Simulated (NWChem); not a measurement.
DMAc (C4H9NO); SMILES CC(=O)N(C)C

```xyz
15

C     -1.1192    -1.5029    -0.1073
N      0.0185    -0.5990    -0.0336
C      1.3217    -1.2370    -0.0175
C     -0.2081     0.7595     0.0138
C      1.0087     1.6767     0.0903
O     -1.3416     1.2287    -0.0040
H     -1.1290    -2.1825     0.7557
H     -2.0300    -0.9058    -0.1123
H     -1.0717    -2.1099    -1.0218
H      2.1226    -0.5013     0.0392
H      1.4712    -1.8374    -0.9264
H      1.4132    -1.9108     0.8464
H      0.6357     2.7009     0.1194
H      1.6075     1.4928     0.9896
H      1.6651     1.5640    -0.7801
```
Atoms are numbered in this order, from 1.

Computed with NWChem. Pople sets run with spherical d functions. The geometry was optimised at B3LYP/6-31G* (spherical d). GIAO values for the isolated, static molecule; σ is the absolute isotropic shielding, δ = σ(reference) − σ with the isolated reference molecule computed at the same levels (13C: tetramethylsilane, 1H: tetramethylsilane, 15N: ammonia, 17O: water).

| level | δ N2 (ppm) | δ C4 (ppm) | δ C5 (ppm) | δ O6 (ppm) | δ H7 (rotor mean) (ppm) | δ H10 (rotor mean) (ppm) | δ H13 (rotor mean) (ppm) |
|---|---|---|---|---|---|---|---|
| B3LYP/6-31G* | 100.4 | 156.2 | 21.1 | 383.9 | 2.75 | 2.74 | 1.79 |
| Hartree-Fock/6-31G* | 75.3 | 171.1 | 22.5 | 378.1 | 2.83 | 2.72 | 1.91 |
| PBE/pcSseg-1 | ? | ? | 22.8 | ? | ? | ? | ? |

**Question.** Some entries are withheld; supply them.

**Answer.** 
- PBE/pcSseg-1, δ N2 (ppm): 131.6
- PBE/pcSseg-1, δ C4 (ppm): 165.2
- PBE/pcSseg-1, δ O6 (ppm): 440.3
- PBE/pcSseg-1, δ H7 (rotor mean) (ppm): 2.90
- PBE/pcSseg-1, δ H10 (rotor mean) (ppm): 2.86
- PBE/pcSseg-1, δ H13 (rotor mean) (ppm): 1.95
